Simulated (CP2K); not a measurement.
**BHSClF (SMILES FB(S)Cl): AM1**

Aim: the energy difference between two shapes of BHSClF at AM1, from 2 runs. 

Program for the calculation: CP2K 2026.2.

1 further run of the same task is left out (set aside as unsound or not needed).

## 1. Starting point

BHSClF has 5 atoms, charge 0, and is taken as a singlet. SMILES: `FB(S)Cl`. Geometry: relaxed at PBE0-D4/def2-TZVP. This is one conformer, not always the lowest.

Bond lengths: F1–B2 1.319 Å, B2–S3 1.794 Å, B2–Cl4 1.749 Å, S3–H5 1.344 Å. Angles: F1–B2–S3 121.9°, F1–B2–Cl4 118.8°, S3–B2–Cl4 119.3°, B2–S3–H5 95.1°.

## 2. Energy and forces at AM1

Contents of job.inp:

```
&GLOBAL
  PROJECT_NAME job
  RUN_TYPE ENERGY_FORCE
  PRINT_LEVEL MEDIUM
&END GLOBAL

&FORCE_EVAL
  METHOD Quickstep
  &DFT
    &QS
      METHOD AM1
      EPS_DEFAULT 1.0E-10
      &SE
        &COULOMB
          CUTOFF [angstrom] 50
          RC_RANGE [angstrom] 0
        &END COULOMB
        &EXCHANGE
          CUTOFF [angstrom] 50
          RC_RANGE [angstrom] 0
        &END EXCHANGE
      &END SE
    &END QS
    &POISSON
      PERIODIC NONE
      POISSON_SOLVER ANALYTIC
    &END POISSON
    &SCF
      SCF_GUESS ATOMIC
      EPS_SCF 1.0E-06
      MAX_SCF 150
      ADDED_MOS 2
      &DIAGONALIZATION
        ALGORITHM STANDARD
      &END DIAGONALIZATION
      &MIXING
        METHOD DIRECT_P_MIXING
        ALPHA 0.4
      &END MIXING
    &END SCF
    &PRINT
      &MOMENTS
        PERIODIC F
        REFERENCE COM
        MAX_MOMENT 1
      &END MOMENTS
      &MO ON
        ENERGIES T
        OCCUPATION_NUMBERS T
        NDIGITS 6
        &EACH
          QS_SCF 0
        &END EACH
        ADD_LAST NUMERIC
      &END MO
      &HIRSHFELD OFF
      &END HIRSHFELD
    &END PRINT
  &END DFT
  &SUBSYS
    &CELL
      ABC 19.5 18 17.9
      PERIODIC NONE
    &END CELL
    &COORD
      F      9.247300     7.991250     9.877800
      B      9.352200     9.006750     9.043300
      S     10.836900    10.008750     8.951900
      Cl     8.001000     9.382150     7.997900
      H     11.499000     9.326250     9.902100
    &END COORD
  &END SUBSYS
  &PRINT
    &FORCES ON
    &END FORCES
  &END PRINT
&END FORCE_EVAL
```

The run is started by

```
$ OMP_NUM_THREADS=1 cp2k.psmp job.inp > job.out
```

The log of the run:

```text
CP2K| version string:                                       CP2K version 2026.2
[...]
 GLOBAL| Method name                                                        CP2K
[...]
 GLOBAL| Run type                                                   ENERGY_FORCE
[...]
                             - Atoms:                                          5
[...]
                             - Spherical basis functions:                     17
[...]
 Number of electrons:                                                         24
[...]
     1 P_Mix/Diag. 0.40E+00    0.0     0.64819197       -38.4323811367 -3.84E+01
[...]
    15 DIIS/Diag.  0.14E-06    0.0     0.00000059       -41.8948998696 -1.62E-11
  *** SCF run converged in    15 steps ***
  Core-core repulsion energy [eV]:                           1228.72164366151037
  Core Hamiltonian energy [eV]:                             -1868.42080184001293
  Two-electron integral energy [eV]:                        -1000.63808760989923
  Electronic energy [eV]:                                   -2368.73984564496277
  Total energy [eV]:                                        -1140.01820198345217
  Atomic reference energy [eV]:                              1134.43441329897269
  Heat of formation [kcal/mol]:                              -128.76523624370463
[...]
 SE_DIPOLE| Moment [Debye]         -1.14514526       0.62811924      -1.15865625
 SE_DIPOLE| Derivative [a.u.]       0.00000000       0.00000000       0.00000000
 ENERGY| Total FORCE_EVAL ( QS ) energy [hartree]            -41.894899869592223
 FORCES| Atomic forces [hartree/bohr]
 FORCES|   Atom     x               y               z               |f|
 FORCES|      1  1.38035009E-03  1.25275227E-02 -1.02395228E-02   1.62385966E-02
 FORCES|      2  8.76938020E-03 -7.61775334E-03  1.13091199E-02   1.62119828E-02
 FORCES|      3 -1.23819318E-02 -1.20373466E-02  4.00600802E-03   1.77273249E-02
 FORCES|      4  2.86970531E-03  2.58728276E-03 -7.46306270E-04   3.93525269E-03
 FORCES|      5 -6.37503759E-04  4.54029440E-03 -4.32929880E-03   6.30583162E-03
 FORCES| Sum     1.11022302E-16 -2.22044605E-16  0.00000000E+00
 FORCES| Total atomic force                                       2.48253415E-16
[...]
```

Wall time 0.82 s (1 thread of AMD EPYC 9R45 (Zen 5), shared host); peak memory 0.19 GiB.

## 3. The distorted shape, same level

Contents of molecule.inp:

```
&GLOBAL
   PROJECT_NAME molecule
   RUN_TYPE ENERGY_FORCE
   PRINT_LEVEL MEDIUM
&END GLOBAL
&FORCE_EVAL
   METHOD Quickstep
   &DFT
      &QS
         METHOD AM1
         EPS_DEFAULT 1.0E-10
         &SE
            &COULOMB
               CUTOFF [angstrom] 50
               RC_RANGE [angstrom] 0
            &END COULOMB
            &EXCHANGE
               CUTOFF [angstrom] 50
               RC_RANGE [angstrom] 0
            &END EXCHANGE
         &END SE
      &END QS
      # isolated system
      &POISSON
         PERIODIC NONE
         POISSON_SOLVER ANALYTIC
      &END POISSON
      &SCF
         SCF_GUESS ATOMIC
         EPS_SCF 1.0E-06
         MAX_SCF 150
         ADDED_MOS 2
         &DIAGONALIZATION
            ALGORITHM STANDARD
         &END DIAGONALIZATION
         &MIXING
            METHOD DIRECT_P_MIXING
            ALPHA 0.4
         &END MIXING
      &END SCF
      # extra output
      &PRINT
         &MOMENTS
            PERIODIC F
            REFERENCE COM
            MAX_MOMENT 1
         &END MOMENTS
         &MO ON
            ENERGIES T
            OCCUPATION_NUMBERS T
            NDIGITS 6
            &EACH
               QS_SCF 0
            &END EACH
            ADD_LAST NUMERIC
         &END MO
         &HIRSHFELD OFF
         &END HIRSHFELD
      &END PRINT
   &END DFT
   &SUBSYS
      # box in angstrom
      &CELL
         ABC 19.5 18.1 17.9
         PERIODIC NONE
      &END CELL
      &COORD
         F      9.377217     8.006496     9.787084
         B      9.401840     9.047564     9.285240
         S     10.854457    10.093505     8.983444
         Cl     8.009589     9.493158     7.998238
         H     11.490411     9.465928     9.901762
      &END COORD
   &END SUBSYS
   # extra output
   &PRINT
      &FORCES ON
      &END FORCES
   &END PRINT
&END FORCE_EVAL
```

The run is started by

```
$ OMP_NUM_THREADS=1 cp2k.psmp -i molecule.inp -o molecule.out
```

The log of the run:

```text
CP2K| version string:                                       CP2K version 2026.2
[...]
 GLOBAL| Method name                                                        CP2K
[...]
 GLOBAL| Run type                                                   ENERGY_FORCE
[...]
                             - Atoms:                                          5
[...]
                             - Spherical basis functions:                     17
[...]
 Number of electrons:                                                         24
[...]
     1 P_Mix/Diag. 0.40E+00    0.0     0.65855930       -38.2258003658 -3.82E+01
[...]
    16 DIIS/Diag.  0.31E-06    0.0     0.00000076       -41.8329935614 -2.85E-11
  *** SCF run converged in    16 steps ***
  Core-core repulsion energy [eV]:                           1237.28528166171850
  Core Hamiltonian energy [eV]:                             -1870.22512149916520
  Two-electron integral energy [eV]:                        -1010.78761166026266
  Electronic energy [eV]:                                   -2375.61892732929664
  Total energy [eV]:                                        -1138.33364566757814
  Atomic reference energy [eV]:                              1134.43441329897269
  Heat of formation [kcal/mol]:                               -89.91844166813736
[...]
 SE_DIPOLE| Moment [Debye]         -1.85890623       1.44011003      -2.69283958
 SE_DIPOLE| Derivative [a.u.]       0.00000000       0.00000000       0.00000000
 ENERGY| Total FORCE_EVAL ( QS ) energy [hartree]            -41.832993561382125
 FORCES| Atomic forces [hartree/bohr]
 FORCES|   Atom     x               y               z               |f|
 FORCES|      1 -1.88566289E-02 -2.89129758E-01  1.55277961E-01   3.28729121E-01
 FORCES|      2 -3.43638490E-03  3.02192265E-01 -2.10614976E-01   3.68362107E-01
 FORCES|      3 -2.80952678E-02 -3.42502948E-03  6.24375662E-03   2.89837781E-02
 FORCES|      4  3.56590889E-02 -8.69947276E-03  4.18228202E-02   5.56453029E-02
 FORCES|      5  1.47291927E-02 -9.38004472E-04  7.27043868E-03   1.64526061E-02
 FORCES| Sum    -8.88178420E-16 -2.77555756E-16  7.21644966E-16
 FORCES| Total atomic force                                       1.17756934E-15
[...]
```

Run time: 0.85 s. Hardware: 1 thread of AMD EPYC 9R45 (Zen 5), shared host; peak memory 0.19 GiB.

## 4. Outcome

At AM1:

| quantity | value |
| --- | --- |
| first shape: total energy | -41.89490 Eh |
| first shape: dipole moment | 1.75 D |
| first shape: HOMO energy | -10.35 eV |
| first shape: LUMO energy | -0.84 eV |
| first shape: HOMO–LUMO gap | 9.51 eV |
| first shape: heat of formation at this unrelaxed shape | -128.8 kcal/mol |
| first shape: largest force on an atom | 0.912 eV/Å |
| distorted shape: total energy | -41.83299 Eh |
| distorted shape: dipole moment | 3.58 D |
| distorted shape: HOMO energy | -10.28 eV |
| distorted shape: LUMO energy | -1.23 eV |
| distorted shape: HOMO–LUMO gap | 9.06 eV |
| distorted shape: heat of formation at this unrelaxed shape | -89.9 kcal/mol |
| distorted shape: largest force on an atom | 18.942 eV/Å |
| energy change with the atoms displaced | 1.685 eV |

**Reading.** With the atoms displaced the energy rises by 1.68 eV (163 kJ/mol). The first shape isn't relaxed at this level, so the change isn't measured from a minimum. The largest force (first shape) is 0.91 eV/Å: the shape isn't a stationary point for this species at this level.
